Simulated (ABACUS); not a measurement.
# NaLaMnMoO6 (P1) in ABACUS: single point with BP86

Aim: the single point of NaLaMnMoO6 with BP86.

Everything below comes from runs of ABACUS 3.10.1. Logs are shortened: lines on timing, memory, paths and dates and some standing lists are left out, and cuts for length are marked.

### 1 The structure

The typed cell holds 10 atoms: a = 5.432 Å, b = 5.507 Å, c = 5.716 Å, α = 64.76°, β = 88.96°, γ = 63.78°.

The cell was built by a generator and needn't be a form met in nature.

### 2 Single point, BP86, collinear spin, ferromagnetic start

File run_abacus.py:

```python
"""ABACUS run from a structure file: ASE reads it, the script writes STRU, KPT and INPUT."""
import re
import subprocess
import spglib
from ase import Atoms
from ase.io import read
from ase.units import Bohr

atoms = read("NaLaMnMoO6.cif")
cell, frac, numbers = spglib.standardize_cell((atoms.cell[:], atoms.get_scaled_positions(), atoms.numbers), to_primitive=True, symprec=1e-4)
atoms = Atoms(numbers=numbers, cell=cell, scaled_positions=frac, pbc=True)  # the primitive cell
atoms = atoms[(-atoms.numbers).argsort(kind="stable")]  # ABACUS lists atoms element by element
pseudo = {'La': 'La_ONCV_PBE-1.2.upf', 'Mo': 'Mo_ONCV_PBE-1.2.upf', 'Mn': 'Mn_ONCV_PBE-1.2.upf', 'Na': 'Na_ONCV_PBE-1.2.upf', 'O': 'O_ONCV_PBE-1.2.upf'}
orbital = {}
magmoms = [0.0, 1.0, 4.0, 0.0, 0.0, 0.0, 0.0, 0.0, 0.0, 0.0]
kmesh = [4, 4, 3]
params = {
    'suffix': 'NaLaMnMoO6',
    'calculation': 'scf',
    'basis_type': 'pw',
    'pseudo_dir': './',
    'symmetry': 1,
    'dft_functional': 'GGA_X_B88+GGA_C_P86',
    'ecutwfc': 111,
    'pseudo_rcut': 7,
    'nspin': 2,
    'nbands': 61,
    'ks_solver': 'dav',
    'smearing_method': 'fd',
    'smearing_sigma': 0.00367493,
    'scf_thr': 1e-08,
    'scf_nmax': 100,
    'mixing_type': 'broyden',
    'mixing_beta': 0.4,
    'cal_force': 1,
    'cal_stress': 1,
    'out_chg': 1,
    'out_pot': 2,
    'out_elf': 1,
}

symbols = atoms.get_chemical_symbols()
elements = list(dict.fromkeys(symbols))
lines = ["ATOMIC_SPECIES"] + [f"{e} {atoms.get_masses()[symbols.index(e)]:.4f} {pseudo[e]}" for e in elements]
if orbital:
    lines += ["", "NUMERICAL_ORBITAL"] + [orbital[e] for e in elements]
lines += ["", "LATTICE_CONSTANT", f"{1 / Bohr:.10f}", "", "LATTICE_VECTORS"]
lines += [" ".join(f"{x:.10f}" for x in v) for v in atoms.cell]
lines += ["", "ATOMIC_POSITIONS", "Direct"]
for e in elements:
    lines += ["", e, "0.0", str(symbols.count(e))]
    for i, p in enumerate(atoms.get_scaled_positions(wrap=False)):
        if symbols[i] == e:
            mag = "" if magmoms is None else " mag " + " ".join(str(x) for x in (magmoms[i] if isinstance(magmoms[i], list) else [magmoms[i]]))
            lines.append(" ".join(f"{x:.10f}" for x in p) + " 1 1 1" + mag)
open("STRU", "w").write("\n".join(lines) + "\n")
open("KPT", "w").write("K_POINTS\n0\nGamma\n%d %d %d 0 0 0\n" % tuple(kmesh))
open("INPUT", "w").write("INPUT_PARAMETERS\n" + "".join(f"{k:<20s}{v}\n" for k, v in params.items()))

done = subprocess.run(['mpirun', '-np', '4', 'abacus'])
if done.returncode:
    raise SystemExit(done.returncode)
log = open("OUT.NaLaMnMoO6/running_scf.log").read()
print("final energy (eV):", re.findall(r"FINAL_ETOT_IS (\S+)", log))
```

File NaLaMnMoO6.cif:

```cif
data_NaLaMnMoO6
_cell_length_a 5.43213176
_cell_length_b 5.50676087
_cell_length_c 5.71646021
_cell_angle_alpha 64.76143090
_cell_angle_beta 88.96257647
_cell_angle_gamma 63.77549283
_space_group_name_H-M_alt 'P1'
_space_group_name_Hall 'P 1'
_space_group_IT_number 1
loop_
_space_group_symop_operation_xyz
'x,y,z'
loop_
_atom_site_label
_atom_site_type_symbol
_atom_site_symmetry_multiplicity
_atom_site_Wyckoff_symbol
_atom_site_fract_x
_atom_site_fract_y
_atom_site_fract_z
_atom_site_occupancy
Na1 Na 1 a 0.6974000000 0.0597200000 0.7363800000 1
La1 La 1 a 0.4107200000 0.5141200000 0.0099400000 1
Mn1 Mn 1 a 0.9214700000 0.5786600000 0.4165500000 1
Mo1 Mo 1 a 0.2163300000 0.9787000000 0.3333700000 1
O1 O 1 a 0.5686900000 0.6137500000 0.5639100000 1
O2 O 1 a 0.4099500000 0.0511400000 0.0576400000 1
O3 O 1 a 0.3123600000 0.2107000000 0.4513500000 1
O4 O 1 a 0.0428800000 0.8604700000 0.1214000000 1
O5 O 1 a 0.0583600000 0.7664600000 0.6063300000 1
O6 O 1 a 0.8618300000 0.3662800000 0.2031300000 1
```

Potentials or basis: SG15 ONCV 1.2 PBE, plane waves.

On the command line:

```bash
OMP_NUM_THREADS=1 python run_abacus.py > log
```

running log:

```text
ABACUS v3.10.1

               Atomic-orbital Based Ab-initio Computation at UStc

 ------------------------------------------------------------------------------------

 READING GENERAL INFORMATION
                           global_out_dir = OUT.NaLaMnMoO6/
                           global_in_card = INPUT
                               pseudo_dir = ./
                              orbital_dir =
                                    DSIZE = 4
                                    GSIZE = 1

 READING UNITCELL INFORMATION
                                    ntype = 5
                  lattice constant (Bohr) = 1.88973
              lattice constant (Angstrom) = 1

 READING ATOM TYPE 1
                               atom label = La
                      L=0, number of zeta = 1
                      L=1, number of zeta = 1
                      L=2, number of zeta = 1
             number of atom for this type = 1
               magnetization of element 1 = 0

 READING ATOM TYPE 2
                               atom label = Mo
                      L=0, number of zeta = 1
                      L=1, number of zeta = 1
                      L=2, number of zeta = 1
             number of atom for this type = 1
               magnetization of element 2 = 1

 READING ATOM TYPE 3
                               atom label = Mn
                      L=0, number of zeta = 1
                      L=1, number of zeta = 1
                      L=2, number of zeta = 1
             number of atom for this type = 1
               magnetization of element 3 = 4

 READING ATOM TYPE 4
                               atom label = Na
                      L=0, number of zeta = 1
                      L=1, number of zeta = 1
                      L=2, number of zeta = 1
             number of atom for this type = 1
               magnetization of element 4 = 0

 READING ATOM TYPE 5
                               atom label = O
                      L=0, number of zeta = 1
                      L=1, number of zeta = 1
                      L=2, number of zeta = 1
             number of atom for this type = 6
               magnetization of element 5 = 0

                        TOTAL ATOM NUMBER = 10
DIRECT COORDINATES
    atom                   x                   y                   z     mag                  vx                  vy                  vz
taud_La1            0.4107200000        0.5141200000        0.0099400000  0.0000        0.0000000000        0.0000000000        0.0000000000
taud_Mo1            0.2163300000        0.9787000000        0.3333700000  1.0000        0.0000000000        0.0000000000        0.0000000000
taud_Mn1            0.9214700000        0.5786600000        0.4165500000  4.0000        0.0000000000        0.0000000000        0.0000000000
taud_Na1            0.6974000000        0.0597200000        0.7363800000  0.0000        0.0000000000        0.0000000000        0.0000000000
taud_O1            0.5686900000        0.6137500000        0.5639100000  0.0000        0.0000000000        0.0000000000        0.0000000000
taud_O2            0.4099500000        0.0511400000        0.0576400000  0.0000        0.0000000000        0.0000000000        0.0000000000
taud_O3            0.3123600000        0.2107000000        0.4513500000  0.0000        0.0000000000        0.0000000000        0.0000000000
taud_O4            0.0428800000        0.8604700000        0.1214000000  0.0000        0.0000000000        0.0000000000        0.0000000000
taud_O5            0.0583600000        0.7664600000        0.6063300000  0.0000        0.0000000000        0.0000000000        0.0000000000
taud_O6            0.8618300000        0.3662800000        0.2031300000  0.0000        0.0000000000        0.0000000000        0.0000000000

                          Volume (Bohr^3) = 915.506
                             Volume (A^3) = 135.664

 Lattice vectors: (Cartesian coordinate: in unit of a_0)
             +5.43213                  +0                  +0
             +2.43338            +4.93995                  +0
            +0.103499            +2.66612            +5.05559
 Reciprocal vectors: (Cartesian coordinate: in unit of 2 pi/a_0)
             +0.18409          -0.0906812           +0.044053
                   -0           +0.202431           -0.106754
                   +0                  -0           +0.197801
 The esolver type has been set to : ksdft_pw

                PAO radial cut off (Bohr) = 7

 Read in pseudopotential file is La_ONCV_PBE-1.2.upf
                     pseudopotential type = NC
          exchange-correlation functional = PBE
                 nonlocal core correction = 0
                        valence electrons = 11
                                     lmax = 3
                           number of zeta = 0
                     number of projectors = 8
                           L of projector = 0
                           L of projector = 0
                           L of projector = 1
                           L of projector = 1
                           L of projector = 2
                           L of projector = 2
                           L of projector = 3
[... 180 lines left out ...]
                       right hand lattice = 1
                        ROTATION MATRICES = 2
                               nkstot_ibz = 26
K-POINTS REDUCTION ACCORDING TO SYMMETRY
     IBZ    DIRECT_X    DIRECT_Y    DIRECT_Z  WEIGHT  ibz2bz
       1  0.00000000  0.00000000  0.00000000  0.0208       0
       2  0.25000000  0.00000000  0.00000000  0.0417       1
       3  0.50000000  0.00000000  0.00000000  0.0208       2
       4  0.00000000  0.25000000  0.00000000  0.0417       4
       5  0.25000000  0.25000000  0.00000000  0.0417       5
       6  0.50000000  0.25000000  0.00000000  0.0417       6
[... 18 lines left out ...]
      25  0.50000000 -0.25000000  0.33333333  0.0417      30
      26  0.25000000  0.25000000 -0.33333333  0.0417      31

                               nkstot now = 26
[... K-POINTS DIRECT COORDINATES: 26 rows ...]

           k-point number in this process = 26
       minimum distributed K point number = 26
[... stars of the k points ...]
                             nks(nspin=2) = 52
                          nkstot(nspin=2) = 52

[... K-POINTS CARTESIAN COORDINATES: 52 rows ...]

[... K-POINTS DIRECT COORDINATES: 52 rows ...]

 SETUP PLANE WAVES FOR WAVE FUNCTIONS
     energy cutoff for wavefunc (unit:Ry) = 111
              fft grid for wave functions = [ 72, 72, 75 ]
                    number of plane waves = 21253
                         number of sticks = 949

 PARALLEL PW FOR WAVE FUNCTIONS
     PROC   COLUMNS(POT)             PW
        1            237           5313
        2            237           5313
        3            238           5314
        4            237           5313
 --------------- sum -------------------
        4            949          21253

 SETUP NONLOCAL PSEUDOPOTENTIALS IN PLANE WAVE BASIS
 La non-local projectors:
 projector 1 L=0
 projector 2 L=0
 projector 3 L=1
 projector 4 L=1
 projector 5 L=2
 projector 6 L=2
 projector 7 L=3
 projector 8 L=3
 Mo non-local projectors:
 projector 1 L=0
 projector 2 L=0
 projector 3 L=1
 projector 4 L=1
 projector 5 L=2
 projector 6 L=2
 Mn non-local projectors:
 projector 1 L=0
 projector 2 L=0
 projector 3 L=1
 projector 4 L=1
 projector 5 L=2
 projector 6 L=2
 Na non-local projectors:
 projector 1 L=0
 projector 2 L=0
 projector 3 L=1
 projector 4 L=1
 O non-local projectors:
 projector 1 L=0
 projector 2 L=0
 projector 3 L=1
 projector 4 L=1
      TOTAL NUMBER OF NONLOCAL PROJECTORS = 124

 Init Non-Local PseudoPotential table :
 Init Non-Local-Pseudopotential done.

                                     npwx = 4552

 -------------------------------------------
 SELF-CONSISTENT
 -------------------------------------------
                                 init_chg = atomic

 PW ALGORITHM --------------- ION=   1  ELEC=   1--------------------------------

          total magnetism (Bohr mag/cell) = 5
       absolute magnetism (Bohr mag/cell) = 5.02041
                        nelec for spin up = 45
                      nelec for spin down = 40
[... 193 lines left out ...]
 Density error is 9.17897871423e-09
                          Error Threshold = 1.34219023587e-10
----------------------------------------------------------
     Energy           Rydberg                 eV
----------------------------------------------------------
 E_KohnSham     -678.4869970972      -9231.2891794318
 E_KS(sigma->0) -678.4868541416      -9231.2872344204
 E_Harris       -678.4865687249      -9231.2833511269
 E_band         -55.1199886133       -749.9459188366
 E_one_elec     -321.8952603567      -4379.6097000444
 E_Hartree      199.5901480973       2715.5632787865
 E_xc           -101.9541518402      -1387.1573997835
 E_Ewald        -454.2274470863      -6180.0814683676
 E_entropy(-TS) -0.0002859113        -0.0038900228
 E_descf        0.0000000000         0.0000000000
 E_exx          0.0000000000         0.0000000000
 E_Fermi        0.7381126503         10.0425378093
----------------------------------------------------------

 charge density convergence is achieved
 final etot is -9231.2891794 eV
 EFERMI = 10.042537809 eV
The vacuum level is 8.1548385356 eV

 STATE ENERGY(eV) AND OCCUPATIONS    NSPIN == 2
SPIN UP :
 1/26 kpoint (Cartesian) = 0.0000 0.0000 0.0000 (4528 pws)
       1       -70.9431      0.0208333
       2       -53.6657      0.0208333
       3       -41.4225      0.0208333
       4       -40.2797      0.0208333
       5       -40.2135      0.0208333
       6       -40.1733      0.0208333
[... 368 lines left out ...]
      60        14.7987    2.03195e-43
      61        15.3890    1.51692e-48

[... levels at 46 further k points ...]

------------------------------------------------------------------------------------------
 TOTAL-FORCE (eV/Angstrom)
------------------------------------------------------------------------------------------
                       La1         0.0278919376        -0.0037185234        -0.0271513890
                       Mo1        -0.0438248538        -0.0292192113        -0.0110143612
                       Mn1        -0.0165373386         0.0127332675         0.0173771756
                       Na1        -0.0008930204         0.0053423693         0.0124533378
                        O1        -0.0377417361         0.0337517939         0.0280297780
                        O2         0.0177074315        -0.0081480487        -0.0094511225
                        O3        -0.0015674734        -0.0110715347        -0.0268189405
                        O4         0.0477835584         0.0163261537         0.0094724058
                        O5         0.0427329648         0.0054878366         0.0224305604
                        O6        -0.0355514699        -0.0214841029        -0.0153274443
------------------------------------------------------------------------------------------

----------------------------------------------------------------
 TOTAL-STRESS (KBAR)
----------------------------------------------------------------
         4.6320374244        -0.2922569460        -1.4378201168
        -0.2922569460         4.2540858701         0.0869960016
        -1.4378201168         0.0869960016         3.2091081980
----------------------------------------------------------------
 TOTAL-PRESSURE: 4.031744 KBAR

 --------------------------------------------
 !FINAL_ETOT_IS -9231.2891794318384200 eV
 --------------------------------------------
```

Run time: 14 min. Hardware: 4 MPI ranks of Intel Xeon Platinum 8259CL at 2.50GHz (Skylake/Cascade Lake), shared host; peak memory 1.7 GiB.

What came out:

```
Free energy            : -9231.2892 eV
Pressure               : 0.4 GPa
Largest force          : 0.058 eV/Å
Band gap on the k mesh : 0.21 eV, indirect (least direct gap 0.39 eV)
Net moment             : 5.00 μB per cell
Absolute moment        : 5.03 μB per cell
```

Forces on the atoms (eV/Å):
```
La   0.028 -0.004 -0.027
Mo  -0.044 -0.029 -0.011
Mn  -0.017  0.013  0.017
Na  -0.001  0.005  0.012
O   -0.038  0.034  0.028
O    0.018 -0.008 -0.009
O   -0.002 -0.011 -0.027
O    0.048  0.016  0.009
O    0.043  0.005  0.022
O   -0.036 -0.021 -0.015
```

Stress tensor (GPa, compression positive):
```
 0.46 -0.03 -0.14
-0.03  0.43  0.01
-0.14  0.01  0.32
```

Caveat: the potentials were made for another functional, which shifts forces and pressure; spin-orbit coupling is left out, which moves the levels of the heavy elements; an odd mesh through Γ misses points on the zone boundary, where band edges often lie; a cell with one magnetic atom can't hold antiferromagnetic order, which such compounds often take.
